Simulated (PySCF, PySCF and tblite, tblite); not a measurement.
# C7H9N: conformers and averaged spectra

Aim: find the conformers of C7H9N (`NCc1ccccc1`), weigh them, and average their properties.

Programs: PySCF 2.14.0 with density-fitted response routines of our own, and tblite 0.8.0. All values are computed, except where a source is named. Atoms count from 0 throughout.

## (1) The starting structure

17 atoms, charge 0, multiplicity 1; geometry from: MMFF94s geometry.

Bonds of the start (Å): C1–C2 1.52, C1–H10 1.09, C1–H11 1.10, C2–C3 1.38, C2–C7 1.41, C3–C4 1.40, C3–H12 1.10, C4–C5 1.40, C4–H13 1.08, C5–C6 1.39, C5–H14 1.09, C6–C7 1.39, C6–H15 1.08, C7–H16 1.09, N0–C1 1.45, N0–H8 1.02, N0–H9 1.02.

## (2) GFN2-xTB relaxation, conformer 1

What the job is given:

```
{"job": {"xc": "GFN2-xTB", "basis": "xTB", "kind": "relax"}, "charge": 0, "multiplicity": 1}
N     -2.686500    -0.134200     0.163400
C     -1.687300    -0.696600    -0.726600
C     -0.289200    -0.267400    -0.309400
C      0.438300    -0.999100     0.611800
C      1.710200    -0.589000     1.020300
C      2.250800     0.580200     0.479800
C      1.529200     1.335500    -0.442500
C      0.262300     0.919500    -0.828200
H     -2.475800    -0.407800     1.123800
H     -2.607700     0.882600     0.152900
H     -1.887900    -0.402300    -1.752900
H     -1.755900    -1.798000    -0.695300
H      0.019700    -1.916900     1.055500
H      2.281600    -1.172500     1.730800
H      3.243200     0.915300     0.790500
H      1.949200     2.246200    -0.837800
H     -0.301000     1.516500    -1.546000
```

Run with:

```console
> OMP_NUM_THREADS=1 python ens_run.py task.json out
```

This one command runs the whole study; its stages follow in the order run.

The program printed:

```text
step      E/eV     max force
  0    -611.32847    0.834
  1    -611.35809    0.480
  2    -611.36908    0.220
  3    -611.37915    0.152
  4    -611.38112    0.101
  5    -611.38266    0.078
  6    -611.38364    0.087
  7    -611.38456    0.095
  8    -611.38512    0.063
  9    -611.38552    0.044
 10    -611.38588    0.045
 11    -611.38631    0.052
 12    -611.38673    0.059
 13    -611.38702    0.032
 14    -611.38702    0.032
 15    -611.38713    0.026
 16    -611.38731    0.026
 17    -611.38736    0.020
 18    -611.38746    0.019
 19    -611.38752    0.019
 20    -611.38758    0.021
 21    -611.38764    0.020
 22    -611.38770    0.014
 23    -611.38773    0.011
 24    -611.38776    0.011
 25    -611.38778    0.011
 26    -611.38781    0.012
 27    -611.38783    0.009
 28    -611.38784    0.008
 29    -611.38785    0.007
 30    -611.38785    0.006
 31    -611.38786    0.004
```

Gain 0.059 eV; displacement 0.03 Å root mean square.

**GFN2-xTB relaxation, conformer 2**

What the job is given:

```
{"job": {"xc": "GFN2-xTB", "basis": "xTB", "kind": "relax"}, "charge": 0, "multiplicity": 1}
N      2.458700     0.447600     0.924600
C      1.842800    -0.101800    -0.289800
C      0.351900    -0.057200    -0.217300
C     -0.324900     1.188000    -0.202900
C     -1.719000     1.233400    -0.137000
C     -2.465800     0.056000    -0.122600
C     -1.810300    -1.173000    -0.147100
C     -0.410200    -1.227400    -0.188400
H      3.457500     0.274100     0.908900
H      2.079000    -0.050900     1.738400
H      2.184900    -1.142400    -0.407800
H      2.189400     0.447800    -1.156400
H      0.244600     2.106600    -0.193900
H     -2.217300     2.196900    -0.124000
H     -3.549100     0.108000    -0.078200
H     -2.393400    -2.094000    -0.110200
H      0.074100    -2.199600    -0.206200
```

The program printed:

```text
step      E/eV     max force
  0    -611.23502    1.253
  1    -611.27401    0.417
  2    -611.28756    0.326
  3    -611.30038    0.211
  4    -611.30397    0.169
  5    -611.30794    0.111
  6    -611.31038    0.113
  7    -611.31263    0.106
  8    -611.31390    0.072
  9    -611.31455    0.064
 10    -611.31487    0.042
 11    -611.31516    0.046
 12    -611.31550    0.054
 13    -611.31588    0.055
 14    -611.31629    0.054
 15    -611.31678    0.077
 16    -611.31743    0.083
 17    -611.31815    0.063
 18    -611.31867    0.056
 19    -611.31895    0.042
 20    -611.31913    0.037
 21    -611.31913    0.037
 22    -611.31921    0.033
 23    -611.31937    0.026
 24    -611.31943    0.027
 25    -611.31957    0.024
 26    -611.31965    0.023
 27    -611.31971    0.019
 28    -611.31977    0.021
 29    -611.31983    0.021
 30    -611.31987    0.019
 31    -611.31992    0.022
 32    -611.31998    0.019
 33    -611.32006    0.025
 34    -611.32016    0.025
 35    -611.32025    0.021
 36    -611.32031    0.017
 37    -611.32036    0.018
 38    -611.32040    0.014
 39    -611.32043    0.013
 40    -611.32047    0.014
 41    -611.32050    0.015
 42    -611.32054    0.018
 43    -611.32057    0.016
 44    -611.32060    0.011
 45    -611.32063    0.013
 46    -611.32066    0.015
 47    -611.32070    0.015
 48    -611.32073    0.014
 49    -611.32078    0.017
 50    -611.32083    0.017
 51    -611.32089    0.019
 52    -611.32095    0.021
 53    -611.32100    0.022
 54    -611.32106    0.019
 55    -611.32111    0.019
 56    -611.32116    0.018
 57    -611.32121    0.018
 58    -611.32127    0.023
 59    -611.32135    0.028
 60    -611.32145    0.029
 61    -611.32155    0.027
 62    -611.32165    0.022
 63    -611.32176    0.034
 64    -611.32190    0.039
 65    -611.32209    0.047
 66    -611.32232    0.054
 67    -611.32261    0.049
 68    -611.32299    0.046
 69    -611.32342    0.051
 70    -611.32378    0.042
 71    -611.32387    0.101
 72    -611.32426    0.048
 73    -611.32452    0.034
 74    -611.32502    0.044
 75    -611.32538    0.054
 76    -611.32579    0.055
 77    -611.32617    0.045
 78    -611.32651    0.038
 79    -611.32680    0.041
 80    -611.32708    0.042
 81    -611.32714    0.084
 82    -611.32745    0.104
 83    -611.32778    0.036
 84    -611.32807    0.027
 85    -611.32839    0.047
 86    -611.32857    0.035
 87    -611.32870    0.028
 88    -611.32878    0.030
 89    -611.32886    0.025
 90    -611.32893    0.020
 91    -611.32900    0.013
 92    -611.32903    0.012
 93    -611.32905    0.011
 94    -611.32907    0.011
 95    -611.32910    0.013
 96    -611.32915    0.013
 97    -611.32920    0.014
 98    -611.32925    0.013
 99    -611.32929    0.014
100    -611.32933    0.013
101    -611.32938    0.017
102    -611.32943    0.016
103    -611.32948    0.016
104    -611.32952    0.014
105    -611.32955    0.012
106    -611.32958    0.011
107    -611.32960    0.012
108    -611.32962    0.012
109    -611.32964    0.009
110    -611.32965    0.005
111    -611.32965    0.006
112    -611.32966    0.005
113    -611.32967    0.007
114    -611.32967    0.005
115    -611.32968    0.006
116    -611.32969    0.004
117    -611.32969    0.004
```

The energy fell by 0.095 eV, and the atoms moved 0.31 Å (root mean square).

## (3) Shieldings, conformer 1: wB97X-D/pcSseg-1 in chloroform

What the job is given:

```
{"job": {"xc": "wB97X-D", "basis": "pcSseg-1", "solvent": "chloroform", "kind": "nmr", "pop": true}, "charge": 0, "multiplicity": 1}
N     -2.691007    -0.130363     0.168586
C     -1.667685    -0.692445    -0.707786
C     -0.268970    -0.271245    -0.327195
C      0.459991    -1.003113     0.602156
C      1.713085    -0.579057     1.007120
C      2.251620     0.587249     0.490714
C      1.531068     1.326504    -0.431880
C      0.278073     0.900641    -0.835338
H     -2.519079    -0.418316     1.127004
H     -2.645696     0.883736     0.144418
H     -1.896653    -0.368356    -1.726613
H     -1.760969    -1.780875    -0.661843
H      0.042510    -1.915429     1.005819
H      2.271310    -1.160912     1.726136
H      3.230378     0.918217     0.805543
H      1.946895     2.236541    -0.839482
H     -0.281867     1.479254    -1.557268
```

The program printed:

```text
coarse grid: 14248 points
cycle   1  E = -326.6743979683  dE =  1.620e+00  |g| = 3.528e-01  |ddm| = 3.887e+00
cycle   2  E = -326.6962290133  dE = -2.183e-02  |g| = 2.586e-01  |ddm| = 6.809e-01
cycle   3  E = -326.7094921688  dE = -1.326e-02  |g| = 4.764e-02  |ddm| = 1.859e-01
cycle   4  E = -326.7099903057  dE = -4.981e-04  |g| = 1.600e-02  |ddm| = 6.987e-02
cycle   5  E = -326.7100548754  dE = -6.457e-05  |g| = 3.942e-03  |ddm| = 2.277e-02
cycle   6  E = -326.7100593226  dE = -4.447e-06  |g| = 1.063e-03  |ddm| = 5.436e-03
final grid: 137800 points
cycle   7  E = -326.7602999787  dE = -1.869e-04  |g| = 4.901e-03  |ddm| = 5.720e-02
cycle   8  E = -326.7603035346  dE = -3.556e-06  |g| = 4.113e-03  |ddm| = 1.031e-02
cycle   9  E = -326.7603068688  dE = -3.334e-06  |g| = 5.267e-04  |ddm| = 3.108e-03
cycle  10  E = -326.7603069670  dE = -9.821e-08  |g| = 2.248e-04  |ddm| = 1.426e-03
cycle  11  E = -326.7603069823  dE = -1.529e-08  |g| = 4.430e-05  |ddm| = 2.952e-04
cycle  12  E = -326.7603069839  dE = -1.539e-09  |g| = 1.287e-05  |ddm| = 1.660e-04
cycle  13  E = -326.7603069840  dE = -1.055e-10  |g| = 5.732e-06  |ddm| = 3.696e-05
converged SCF energy = -326.7603069840

GIAO shielding tensors (ppm)
atom      isotropic    diamagn.    paramagn.     s11        s22        s33       span
  0 N      211.992     319.674    -107.681    189.373    212.456    234.149     44.776
  1 C      134.250     241.756    -107.506    120.301    130.475    151.975     31.674
  2 C       32.000     262.100    -230.100    -64.007    -16.764    176.771    240.778
  3 C       52.710     252.854    -200.144    -53.481     42.839    168.771    222.252
  4 C       50.900     254.464    -203.564    -62.068     35.918    178.850    240.918
  5 C       53.874     254.624    -200.750    -58.205     39.014    180.812    239.017
  6 C       50.911     254.456    -203.545    -62.028     35.911    178.851    240.879
  7 C       52.714     252.849    -200.134    -53.468     42.859    168.752    222.220
  8 H       30.850      32.721      -1.872     24.386     29.585     38.578     14.192
  9 H       30.846      32.718      -1.872     24.387     29.575     38.577     14.190
 10 H       27.984      29.624      -1.640     23.883     27.600     32.470      8.587
 11 H       27.982      29.622      -1.640     23.881     27.595     32.471      8.590
 12 H       24.125      33.343      -9.218     20.605     23.195     28.575      7.970
 13 H       24.015      30.597      -6.582     20.695     24.413     26.937      6.242
 14 H       24.145      30.004      -5.859     20.899     24.807     26.728      5.829
 15 H       24.015      30.591      -6.576     20.694     24.416     26.936      6.242
 16 H       24.127      33.342      -9.215     20.607     23.199     28.575      7.968
```

Run time: 55 s. Hardware: 1 thread of Arm Neoverse V1, shared host; peak memory 0.94 GiB.

Key values: HOMO -8.54 eV, LUMO 1.53 eV; dipole 1.41 D.

Orbitals, density, ELF and potential are computed afterwards from the orbital file.

Frontier orbitals at wB97X-D/pcSseg-1, with the share of their density that lies nearest to each atom:

| orbital | energy (eV) | lies on |
| --- | --- | --- |
| HOMO | -8.54 | N0 41 %; C2 15 %; C5 12 % |
| LUMO | 1.53 | 4 C atoms about 18 % each |

ELF in a plane through or near 7 of the atoms.

Ten even steps from '0' (0.00) to '9' (1.00):
```
0000000000000000000000000000
0000000000000000000000000000
0000000000000000000000000000
0000000364000376100000000000
0000002999402999800000000000
0000002999614999700000000000
0000000698575698101000000000
0000000152382653013200000000
0000254377474485235311100000
0002899636402622852644520000
0002899636402633842644520000
0000244387474485235311100000
0000000152293753013200000000
0000000698575798101000000000
0000003999614999700000000000
0000002999402999700000000000
0000000364000476100000000000
0000000000000000000000000000
0000000000000000000000000000
0000000000000000000000000000
```
The map spans 12.1 Å across and 9.5 Å up, centred on the molecule. Atoms in the plane (x, y in Å): C2 (0.4, 0.0), C3 (-0.3, 1.2), C4 (-1.7, 1.2), C6 (-1.7, -1.2), C7 (-0.3, -1.2), H12 (0.2, 2.1), H16 (0.2, -2.1).

On the surface of density 0.002 e/bohr³ the electrostatic potential runs from -1.93 V near N0 to 1.24 V near H8.

## (4) Single-point energy, conformer 1: B3LYP/def2-SVP in chloroform

Changed since step 3:

```diff
@@ -1,2 +1,2 @@
-{"job": {"xc": "wB97X-D", "basis": "pcSseg-1", "solvent": "chloroform", "kind": "nmr", "pop": true}, "charge": 0, "multiplicity": 1}
+{"job": {"xc": "B3LYP", "basis": "def2-SVP", "solvent": "chloroform", "kind": "sp"}, "charge": 0, "multiplicity": 1}
 N     -2.691007    -0.130363     0.168586
```

The program printed:

```text
coarse grid: 14248 points
cycle   1  E = -326.5613918072  dE =  1.143e+00  |g| = 4.560e-01  |ddm| = 5.222e+00
cycle   2  E = -326.5544122369  dE =  6.980e-03  |g| = 5.083e-01  |ddm| = 1.140e+00
cycle   3  E = -326.6172904103  dE = -6.288e-02  |g| = 5.507e-02  |ddm| = 5.333e-01
cycle   4  E = -326.6178071301  dE = -5.167e-04  |g| = 2.678e-02  |ddm| = 7.809e-02
cycle   5  E = -326.6179756997  dE = -1.686e-04  |g| = 5.762e-03  |ddm| = 3.471e-02
cycle   6  E = -326.6179816393  dE = -5.940e-06  |g| = 3.169e-03  |ddm| = 9.962e-03
cycle   7  E = -326.6179844453  dE = -2.806e-06  |g| = 1.949e-04  |ddm| = 3.455e-03
final grid: 137800 points
cycle   8  E = -326.6785461828  dE = -4.171e-05  |g| = 5.520e-03  |ddm| = 4.130e-02
cycle   9  E = -326.6785453674  dE =  8.154e-07  |g| = 5.939e-03  |ddm| = 1.338e-02
cycle  10  E = -326.6785545690  dE = -9.202e-06  |g| = 4.496e-04  |ddm| = 6.752e-03
cycle  11  E = -326.6785546084  dE = -3.938e-08  |g| = 1.816e-04  |ddm| = 5.626e-04
cycle  12  E = -326.6785546158  dE = -7.424e-09  |g| = 2.648e-05  |ddm| = 1.953e-04
cycle  13  E = -326.6785546159  dE = -1.000e-10  |g| = 1.705e-05  |ddm| = 4.884e-05
converged SCF energy = -326.6785546159
```

Wall time 11 s (1 thread of Arm Neoverse V1, shared host); peak memory 0.74 GiB.

In short: HOMO -6.21 eV, LUMO -0.20 eV; dipole 1.22 D.

[end of part 1 of 3]
